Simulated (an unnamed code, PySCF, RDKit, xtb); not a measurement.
**HNSeO: from the formula to a structure**

Given the formula HNSeO and nothing else, which arrangement of the atoms is the most stable in the gas at 298.15 K, and what are its properties?

Plan: many cheap relaxations first (GFN2-xTB), then density-functional screening, relaxation at PBE-D3(BJ)/def2-SVP, vibrations and a final energy. The numbers are computed, not measured.

7 further runs of the same task are left out: 7 set aside as unsound or not needed.

## Step 1: Drawing up candidates

A program enumerates the bonding patterns with one Lewis structure each (two rings at most, one unusual centre or charged pair), with their diastereomers. O–O, O–halogen and N–halogen bonds and N–N–N chains are not drawn. That gives 10 candidates.

```csv
label,SMILES,spin
c226,ON=[Se],singlet
c259,[N-]=[O+][SeH],singlet
c291,[nH]1o[se]1,singlet
c445,N#[SeH]=O,singlet
c480,N#[Se]O,singlet
c541,N1=[SeH]O1,singlet
c633,N=[Se]=O,singlet
c736,N=[O+][Se-],singlet
c761,O=[NH+][Se-],singlet
c785,O=N[SeH],singlet
```

Candidates are built by distance geometry, with a force field where one applies, in up to four conformers (letters a to d). 16 starts with atoms placed at random are added, to find patterns that the rules miss.

## Step 2: Cheap relaxation of all starts

All 26 starts are relaxed the same way. One of them, c541a (enumerated, embedded by distance geometry and UFF), in full:

Contents of start.xyz:

```xyz
4
c541a
N     -1.789187    -0.550823    -0.007921
O     -2.583583     0.374970    -0.606494
Se    -2.377704     0.866168     0.916356
H     -1.142366     1.672306     0.600235
```

On the command line:

```
$ xtb start.xyz --gfn 2 --opt
```

What it wrote, cut to the lines that bear on the results:

```text
* xtb version 6.7.1
[...]
          :  # basis functions                  19          :
[...]
          :  # electrons                        18          :
[...]
          :  Hamiltonian                  GFN2-xTB          :
[...]
          :  net charge                          0          :
          :  unpaired electrons                  0          :
[...]
   *** convergence criteria satisfied after 12 iterations ***
[...]
   *** GEOMETRY OPTIMIZATION CONVERGED AFTER 9 ITERATIONS ***
[...]
   *** convergence criteria satisfied after 3 iterations ***
[...]
         ::                     SUMMARY                     ::
         :::::::::::::::::::::::::::::::::::::::::::::::::::::
         :: total energy             -10.514701917370 Eh    ::
         :: gradient norm              0.000484982296 Eh/a0 ::
         :: HOMO-LUMO gap              1.917825352837 eV    ::
         ::.................................................::
         :: SCC energy               -10.535084864370 Eh    ::
         :: -> isotropic ES            0.025703205660 Eh    ::
         :: -> anisotropic ES          0.000599229346 Eh    ::
         :: -> anisotropic XC          0.009694432136 Eh    ::
         :: -> dispersion             -0.001748808247 Eh    ::
         :: repulsion energy           0.020382947001 Eh    ::
         :: add. restraining           0.000000000000 Eh    ::
         :: total charge              -0.000000000000 e     ::
         :::::::::::::::::::::::::::::::::::::::::::::::::::::
[...]
         9        2.0000           -0.3762655             -10.2387 (HOMO)
        10                         -0.3057867              -8.3209 (LUMO)
[...]
     #   Z          covCN         q      C6AA      α(0)
     1   7 N        1.808    -0.170    25.479     7.478
     2   8 O        1.750    -0.204    17.391     5.631
     3  34 Se       2.668     0.292   226.216    26.208
     4   1 H        0.905     0.083     1.954     2.187
[...]
     #   Z sym  total        # sym  WBO       # sym  WBO       # sym  WBO
 ---------------------------------------------------------------------------
     1   7 N    2.714 --     3 Se   1.656     2 O    0.959
     2   8 O    2.221 --     3 Se   1.254     1 N    0.959
     3  34 Se   3.795 --     1 N    1.656     2 O    1.254     4 H    0.885
     4   1 H    0.993 --     3 Se   0.885
 ---------------------------------------------------------------------------
[...]
molecular dipole:
                 x           y           z       tot (Debye)
 q only:        0.161       0.738       0.874
   full:        0.069       1.108       0.967       3.742
molecular quadrupole (traceless):
[...]
          | TOTAL ENERGY              -10.514701917370 Eh   |
          | GRADIENT NORM               0.000484982296 Eh/α |
          | HOMO-LUMO GAP               1.917825352837 eV   |
           -------------------------------------------------
[...]
```

## Step 3: What the search left

26 of the 26 relaxations converged; 14 ended on a minimum already found. 12 distinct structures remain:

```csv
label,start,SMILES after,spin,energy (kcal/mol),note
c633a,drawn and random,N=[Se]=O,singlet,0.0,
c335,random,N=[Se]=O,singlet,1.3,
c875,random,ON=[Se],singlet,10.4,
c918,random and drawn,ON=[Se],singlet,11.0,
c398,random and drawn,[O][NH][Se] ‡,singlet,12.1,
c480a,drawn,N#[Se]O,singlet,13.1,
c785a,drawn,O=N[SeH],singlet,17.0,
c617,random and drawn,[nH]1o[se]1,singlet,19.5,
c784,random and drawn,[NH][O][Se] ‡,singlet,30.4,
c143,random and drawn,[N][O].[SeH] ‡,singlet,46.1,loosely bound
c570,random and drawn,N1=[SeH]O1,singlet,56.4,
c445a,drawn and random,N#[SeH]=O,singlet,69.0,
```

‡ marks the bonded skeleton alone, with all bonds drawn single: no Lewis structure was assigned that passes a check against the bond lengths.

## Step 4: Single points on the low minima

A choice of the minima (the low ones first, few conformers of a pattern, up to a cap) and the lowest that fell apart get a single point at r2SCAN-D4/def2-SVP on the tight-binding geometry, and one at HF/STO-3G for comparison. The lowest singlets are also tried as triplets at the same geometry (label ending in t). The first, c633a:

Contents of input.yaml:

```yaml
crystal:
  periodic: [false, false, false]
  atoms:
    - symbol: "N"
      position_ang: [-0.522488, -0.855852, -1.257397]
    - symbol: O
      position_ang: [-2.984390, -1.656326, -0.683572]
    - symbol: Se
      position_ang: [-1.520702, -1.470880, -0.100587]
    - symbol: H
      position_ang: [-0.930993, -0.671021, -2.169458]
basis:
  gaussian: {orbitals: def2-SVP}
hamiltonian: {xc: r2scan, dispersion: d4}
scf: {lower_state_search: "off"}
```

On the command line:

```
$ dft run input.yaml --threads 1 --pin off --max-ram 2610MiB --events-out events.jsonl --progress --plain --runs-dir runs
```

What it wrote, cut to the lines that bear on the results:

```text
Warning: RAYON_NUM_THREADS=1 ignored (pool sized by the plan → 1); use --threads N
Functional definition: r2SCAN
  name "r2SCAN"
[...]
719 factors; their error is unknown
[...]
mean field -68887.64380463 eV, -2531.5742160981 hartree, gradient 1.4e-6 eV, S^2 0.000000; 0 other end points of the search recorded, 0 dependent functions left out
reference -68887.64381013 eV, -2531.5742163001 hartree; 25, 25 occupied and 40, 40 virtual orbitals, 719 factors
Total energy: -68887.65849461 eV, -2531.5747559451 hartree
Checks for a lower state left out: stability, starts, cluster_reference, orbital_swaps, neighbouring_geometries, increment
```

Wall time 1.8 s (1 thread of AMD EPYC (Zen 3), shared host).

Relative energies in kcal/mol, each column from its lowest structure that stays in one piece:

| label | SMILES | spin | GFN2-xTB | HF/STO-3G | r2SCAN-D4/def2-SVP |
| --- | --- | --- | --- | --- | --- |
| c398 | [O][NH][Se] ‡ | singlet | 12.1 | 21.4 | 0.0 |
| c785a | O=N[SeH] | singlet | 17.0 | 0.0 | 2.0 |
| c633a | N=[Se]=O | singlet | 0.0 | 97.2 | 3.0 |
| c335 | N=[Se]=O | singlet | 1.3 | 101.2 | 7.0 |
| c918 | ON=[Se] | singlet | 11.0 | 10.1 | 11.5 |
| c875 | ON=[Se] | singlet | 10.4 | 6.6 | 12.3 |
| c480a | N#[Se]O | singlet | 13.1 | 59.1 | 14.7 |
| c785at | O=N[SeH] | triplet | – | – | 26.4 |
| c784 | [NH][O][Se] ‡ | singlet | 30.4 | 47.4 | 37.5 |
| c617 | [nH]1o[se]1 | singlet | 19.5 | 12.7 | 38.3 |
| c398t | [O][NH][Se] ‡ | triplet | – | – | 39.2 |
| c633at | N=[Se]=O | triplet | – | – | 55.6 |

‡ marks the bonded skeleton alone, with all bonds drawn single: no Lewis structure was assigned that passes a check against the bond lengths.

## Step 5: Refinement at PBE-D3(BJ)/def2-SVP

6 candidates are relaxed at PBE-D3(BJ)/def2-SVP (chosen among the lowest in one piece). The first, c398:

Contents of input.yaml:

```yaml
crystal:
  periodic: [false, false, false]
  atoms:
    - {symbol: N, position_ang: [0.117844, -0.144683, -0.573055]}
    - {symbol: O, position_ang: [0.536986, 0.998511, -0.748578]}
    - {symbol: Se, position_ang: [0.906513, -1.470729, 0.223796]}
    - {symbol: H, position_ang: [-0.831423, -0.334559, -0.951353]}
basis:
  gaussian:
    orbitals: def2-SVP
relax:
  f_tol: 0.003
hamiltonian:
  xc: pbe
  dispersion: d3bj
scf:
  lower_state_search: off
```

On the command line:

```
$ dft run input.yaml --threads 1 --pin off --max-ram 2610MiB --events-out events.jsonl --progress --plain --runs-dir runs
```

What it wrote, cut to the lines that bear on the results:

```text
Warning: RAYON_NUM_THREADS=1 ignored (pool sized by the plan → 1); use --threads N
[...]
Functional definition: PBE
  name "PBE"
[...]
719 factors; their error is unknown
[...]
mean field -68876.57051765 eV, -2531.1672803075 hartree, gradient 4.3e-7 eV, S^2 0.000000; 0 other end points of the search recorded, 0 dependent functions left out
[...]
reference -68876.57053820 eV, -2531.1672810627 hartree; 25, 25 occupied and 40, 40 virtual orbitals, 719 factors
relax step   1: F+E_penalty+E_count = -68876.63079057 eV  Δ(F+E_penalty+E_count) = +0.000e0 eV  max|allowed force component| = 1.738e0 eV/Å  Δτ_max = 0.0000 Å  (18 SCF iters, accepted)
[...]
relax step   6: F+E_penalty+E_count = -68876.71685794 eV  Δ(F+E_penalty+E_count) = -2.494e-4 eV  max|allowed force component| = 4.443e-3 eV/Å  Δτ_max = 0.0033 Å  (22 SCF iters, accepted)
[...]
relax step   7: F+E_penalty+E_count = -68876.71685828 eV  Δ(F+E_penalty+E_count) = -3.403e-7 eV  max|allowed force component| = 1.093e-3 eV/Å  Δτ_max = 0.0001 Å  (9 SCF iters, accepted)
Total energy: -68876.71687889 eV, -2531.1726589836 hartree
Atom 0 at     0.121800    -0.114944    -0.580113 Å, force    -0.000603    -0.000419    -0.000067 eV/Å
Atom 1 at     0.525828     1.026897    -0.760209 Å, force    -0.000705    -0.000342    -0.000247 eV/Å
Atom 2 at     0.917724    -1.523107     0.243557 Å, force     0.000214    -0.000277     0.000169 eV/Å
Atom 3 at    -0.835432    -0.340306    -0.952426 Å, force     0.001093     0.001038     0.000145 eV/Å
Dipole moment:    -0.372069    -0.147156    -0.125528 e Å
Checks for a lower state left out: stability, starts, cluster_reference, orbital_swaps, neighbouring_geometries, increment
```

Wall time 12 s (1 thread of AMD EPYC (Zen 3), shared host).

Energy change by step (eV): 0.0000, -0.0608, 0.1833, -0.0855, -0.0858, -0.0861, -0.0861.

After the run. Bond lengths: N1–O2 1.225 Å, N1–Se3 1.815 Å, N1–H4 1.052 Å. Angles: O2–N1–Se3 130.2°, O2–N1–H4 116.6°, Se3–N1–H4 113.2°.

## Step 6: The relaxed candidates

```
label     spin  r2SCAN-D4/def2-SVP (kcal/mol)  PBE-D3(BJ)/def2-SVP, relaxed (kcal/mol)   time
c785a  singlet                            2.0                                      0.0   11 s
 c398  singlet                            0.0                                      3.9   12 s
c633a  singlet                            3.0                                      5.3   11 s
 c335  singlet                            7.0                                     10.3   13 s
 c918  singlet                           11.5                                     14.6   12 s
 c875  singlet                           12.3                                     16.4  8.1 s
```

c785a: Bond lengths: N1–O2 1.167 Å, N1–Se3 2.132 Å, Se3–H4 1.483 Å. Angles: O2–N1–Se3 117.4°, N1–Se3–H4 85.7°.

c398: Bond lengths: N1–O2 1.225 Å, N1–Se3 1.815 Å, N1–H4 1.052 Å. Angles: O2–N1–Se3 130.2°, O2–N1–H4 116.6°, Se3–N1–H4 113.2°.

c633a: Bond lengths: N1–Se3 1.706 Å, O2–Se3 1.648 Å, N1–H4 1.042 Å. Angles: N1–Se3–O2 116.8°, Se3–N1–H4 110.9°.

c335: Bond lengths: N1–Se3 1.717 Å, O2–Se3 1.638 Å, N1–H4 1.043 Å. Angles: N1–Se3–O2 109.9°, Se3–N1–H4 104.3°.

## Step 7: Vibrations and thermal terms

The lowest few in one piece go on as finalists (c335, c918, c875 drop out). Harmonic vibrations at PBE-D3(BJ)/def2-SVP test each finalist and give the zero-point energy and the thermal terms. The first, c785a:

Contents of input.yaml:

```yaml
crystal:
  periodic: [false, false, false]
  atoms:
    - {symbol: N, position_ang: [-1.964951, -0.221346, 0.640241]}
    - {symbol: O, position_ang: [-2.723869, -1.072881, 0.391830]}
    - {symbol: Se, position_ang: [-2.143490, 1.600822, -0.451385]}
    - {symbol: H, position_ang: [-0.987164, 2.065283, 0.352554]}
basis:
  gaussian: {orbitals: def2-SVP}
hamiltonian: {xc: {name: PBE}, dispersion: d3bj}
scf: {lower_state_search: off}
phonons: {}
```

On the command line:

```
$ dft run input.yaml --threads 1 --pin off --max-ram 2610MiB --events-out events.jsonl --progress --plain --runs-dir runs
```

What it wrote, cut to the lines that bear on the results:

```text
Warning: RAYON_NUM_THREADS=1 ignored (pool sized by the plan → 1); use --threads N
Functional definition: PBE
  name "PBE"
[...]
719 factors; their error is unknown
[...]
mean field -68876.82774345 eV, -2531.1767331812 hartree, gradient 1.8e-6 eV, S^2 0.000000; 0 other end points of the search recorded, 0 dependent functions left out
[...]
reference -68876.82776189 eV, -2531.1767338586 hartree; 25, 25 occupied and 40, 40 virtual orbitals, 719 factors
[...]
719 factors; their error is unknown
mean field -68876.82760689 eV, -2531.1767281627 hartree, gradient 7.5e-7 eV, S^2 0.000000; 0 other end points of the search recorded, 0 dependent functions left out
[...]
reference -68876.82762533 eV, -2531.1767288404 hartree; 25, 25 occupied and 40, 40 virtual orbitals, 719 factors
[...]
719 factors; their error is unknown
[...]
719 factors; their error is unknown
mean field -68876.82772619 eV, -2531.1767325468 hartree, gradient 1.6e-6 eV, S^2 0.000000; 0 other end points of the search recorded, 0 dependent functions left out
[...]
reference -68876.82774463 eV, -2531.1767332244 hartree; 25, 25 occupied and 40, 40 virtual orbitals, 719 factors
Total energy: -68876.88802908 eV, -2531.1789486372 hartree
Atom 0 at    -1.964951    -0.221346     0.640241 Å, force    -0.000308     0.000086    -0.000370 eV/Å
Atom 1 at    -2.723869    -1.072881     0.391830 Å, force    -0.000048    -0.000159     0.000076 eV/Å
Atom 2 at    -2.143490     1.600822    -0.451385 Å, force     0.001747     0.000128     0.001492 eV/Å
Atom 3 at    -0.987164     2.065283     0.352554 Å, force    -0.001391    -0.000055    -0.001198 eV/Å
Dipole moment:     0.083582     0.044327     0.052617 e Å
Vibrations: 249.39 354.81 485.24 721.92 1793.92 2379.81 cm⁻¹, zero-point energy 0.371028 eV
Checks for a lower state left out: stability, starts, cluster_reference, orbital_swaps, neighbouring_geometries, increment
```

It took 26 s on 1 thread of AMD EPYC (Zen 3), shared host.

## Step 8: Thermal terms of the finalists

At 298.15 K and 1 atm, ideal gas, rigid rotor and harmonic oscillator:

```csv
label,SMILES,spin,point group,lowest mode (cm⁻¹),zero-point (kcal/mol),G − E (kcal/mol)
c785a,O=N[SeH],singlet,Cs,249,8.6,-8.4
c398,[O][NH][Se] ‡,singlet,Cs,407,11.4,-5.1
c633a,N=[Se]=O,singlet,Cs,307,10.1,-6.6
```

‡ marks the bonded skeleton alone, with all bonds drawn single: no Lewis structure was assigned that passes a check against the bond lengths.

## Step 9: The final energy

Each finalist gets a single point at CCSD(T)/def2-TZVPP.

c785a, CCSD(T)/def2-TZVPP:

Contents of input.yaml:

```yaml
crystal:
  periodic: [false, false, false]
  atoms:
    - symbol: N
      position_ang: [-1.964951, -0.221346, 0.640241]
    - symbol: O
      position_ang: [-2.723869, -1.072881, 0.391830]
    - symbol: Se
      position_ang: [-2.143490, 1.600822, -0.451385]
    - symbol: H
      position_ang: [-0.987164, 2.065283, 0.352554]
basis:
  gaussian:
    orbitals: def2-TZVPP
correlation:
  method: ccsd_t
  frozen_orbitals: {O: 1, H: 0, Se: 9, "N": 1}
```

On the command line:

```
$ dft run input.yaml --threads 1 --pin off --max-ram 2610MiB --events-out events.jsonl --progress --plain --runs-dir runs
```

What it wrote, cut to the lines that bear on the results:

```text
Warning: RAYON_NUM_THREADS=1 ignored (pool sized by the plan → 1); use --threads N
Functional definition: HF
  name "HF"
[...]
805 factors; integrals over basis functions are off by at most 7.5e-4 eV
[...]
mean field -68835.99478383 eV, -2529.6761495926 hartree, gradient 1.9e-6 eV, S^2 0.000000; 2 other end points of the search recorded, 0 dependent functions left out; unrestricted orbitals would lower it
11 core orbitals not correlated: weight in the atoms' cores, before any rotation towards them, 1.000 or more for the frozen orbitals, at most 0.000 for the correlated occupied ones
reference -68835.99478383 eV, -2529.6761495926 hartree; 14, 14 occupied and 99, 99 virtual orbitals, 805 factors
second order -19.54928950 eV of doubles, -0.00000000 eV of singles
cycle   1  -18.74935683 eV  change    8.0e-1 eV  update   1.5e-1
[...]
cycle  13  -19.64071594 eV  change    2.9e-5 eV  update   1.6e-5
perturbative correction -1.04548475 eV, -0.0384208558 hartree
Total energy: -68856.68098451 eV, -2530.4363534461 hartree
```

Wall time 36 s (1 thread of AMD EPYC (Zen 3), shared host); peak memory 0.62 GiB.

## Step 10: c398 at CCSD(T)/def2-TZVPP

Contents of input.yaml:

```yaml
crystal:
  periodic: [false, false, false]
  atoms:
    - {symbol: N, position_ang: [0.121800, -0.114944, -0.580113]}
    - {symbol: O, position_ang: [0.525828, 1.026897, -0.760209]}
    - {symbol: Se, position_ang: [0.917724, -1.523107, 0.243557]}
    - {symbol: H, position_ang: [-0.835432, -0.340306, -0.952426]}
basis:
  gaussian: {orbitals: def2-TZVPP}
magnetization: {spin_polarized: false}
correlation: {method: ccsd_t, frozen_orbitals: {O: 1, H: 0, Se: 9, "N": 1}}
```

On the command line:

```
$ dft run input.yaml --threads 1 --pin off --max-ram 2610MiB --events-out events.jsonl --progress --plain --runs-dir runs
```

What it wrote, cut to the lines that bear on the results:

```text
Warning: RAYON_NUM_THREADS=1 ignored (pool sized by the plan → 1); use --threads N
Functional definition: HF
  name "HF"
[...]
810 factors; integrals over basis functions are off by at most 9.7e-4 eV
[...]
mean field -68835.77076205 eV, -2529.6679169440 hartree, gradient 1.6e-6 eV, S^2 0.000000; 3 other end points of the search recorded, 0 dependent functions left out; unrestricted orbitals would lower it
11 core orbitals not correlated: weight in the atoms' cores, before any rotation towards them, 1.000 or more for the frozen orbitals, at most 0.000 for the correlated occupied ones
reference -68835.77076205 eV, -2529.6679169440 hartree; 14, 14 occupied and 99, 99 virtual orbitals, 810 factors
second order -19.85816519 eV of doubles, -0.00000000 eV of singles
cycle   1  -18.81451989 eV  change     1.0e0 eV  update   1.5e-1
[...]
cycle  13  -19.71736943 eV  change    6.8e-6 eV  update   5.1e-6
perturbative correction -1.06427574 eV, -0.0391114120 hartree
Total energy: -68856.55240721 eV, -2530.4316283175 hartree
```

It took 37 s on 1 thread of AMD EPYC (Zen 3), shared host; peak memory 0.62 GiB.

For c785a, c398, c633a the log finds that unrestricted Hartree-Fock orbitals lie lower, a sign to watch the closed-shell reference there.

## Step 11: Free energies and the winner

Energies in kcal/mol from c633a; G adds the thermal terms to the CCSD(T)/def2-TZVPP energy. The columns left of the relaxed level are at the tight-binding geometries.

```
label         SMILES     spin  GFN2-xTB  HF/STO-3G  r2SCAN-D4/def2-SVP  PBE-D3(BJ)/def2-SVP  HF/def2-TZVPP  MP2/def2-TZVPP  CCSD(T)/def2-TZVPP     G  share at equilibrium     T1
c633a       N=[Se]=O  singlet       0.0        0.0                 0.0                  0.0            0.0             0.0                 0.0   0.0               100.0 %  0.023
c785a       O=N[SeH]  singlet      17.0      -97.2                -1.0                 -5.3           -0.2            20.9                10.4   8.5               < 0.1 %  0.024
 c398  [O][NH][Se] ‡  singlet      12.1      -75.8                -3.0                 -1.3            4.9            18.9                13.4  14.8               < 0.1 %  0.025
```

‡ marks the bonded skeleton alone, with all bonds drawn single: no Lewis structure was assigned that passes a check against the bond lengths.

Lowest found: c633a, `N=[Se]=O`, a singlet of point group Cs. Bond lengths: N1–Se3 1.706 Å, O2–Se3 1.648 Å, N1–H4 1.042 Å. Angles: N1–Se3–O2 116.8°, Se3–N1–H4 110.9°.

```xyz
4

N    -0.4357   -0.8301   -1.2691
O    -3.0833   -1.6970   -0.6327
Se   -1.5323   -1.4658   -0.1265
H    -0.9072   -0.6612   -2.1828
```

## Step 12: Density, orbitals and dipole (PBE0/def2-TZVPD)

Contents of input.yaml:

```yaml
crystal:
  periodic: [false, false, false]
  atoms:
    - {symbol: "N", position_ang: [-0.435719, -0.830109, -1.269051]}
    - {symbol: O, position_ang: [-3.083330, -1.696969, -0.632675]}
    - {symbol: Se, position_ang: [-1.532338, -1.465849, -0.126516]}
    - {symbol: H, position_ang: [-0.907186, -0.661152, -2.182773]}
basis:
  gaussian: {orbitals: def2-TZVPD}
output: {forces: true, orbitals: {seedname: orbitals}}
hamiltonian: {xc: pbe0}
```

On the command line:

```
$ dft run input.yaml --threads 1 --pin off --max-ram 2610MiB --events-out events.jsonl --progress --plain --runs-dir runs
```

What it wrote, cut to the lines that bear on the results:

```text
Warning: RAYON_NUM_THREADS=1 ignored (pool sized by the plan → 1); use --threads N
Functional definition: PBE0
  name "PBE0"
[...]
867 factors; their error is unknown
[...]
mean field -68890.66603039 eV, -2531.6852808464 hartree, gradient 3.1e-5 eV, S^2 0.000000; 0 other end points of the search recorded, 0 dependent functions left out
[...]
reference -68890.66606766 eV, -2531.6852822161 hartree; 25, 25 occupied and 118, 118 virtual orbitals, 867 factors
Total energy: -68890.66606766 eV, -2531.6852822161 hartree
Atom 0 at    -0.435719    -0.830109    -1.269051 Å, force    -1.146697    -0.352478     0.202751 eV/Å
Atom 1 at    -3.083330    -1.696969    -0.632675 Å, force     1.487489     0.258868     0.367260 eV/Å
Atom 2 at    -1.532338    -1.465849    -0.126516 Å, force    -0.608825     0.204092    -1.135258 eV/Å
Atom 3 at    -0.907186    -0.661152    -2.182773 Å, force     0.268034    -0.110481     0.565247 eV/Å
Dipole moment:     0.240617     0.025082     0.112755 e Å
```

It took 5.4 s on 1 thread of AMD EPYC (Zen 3), shared host.

(Continued in part 2 of 2.)
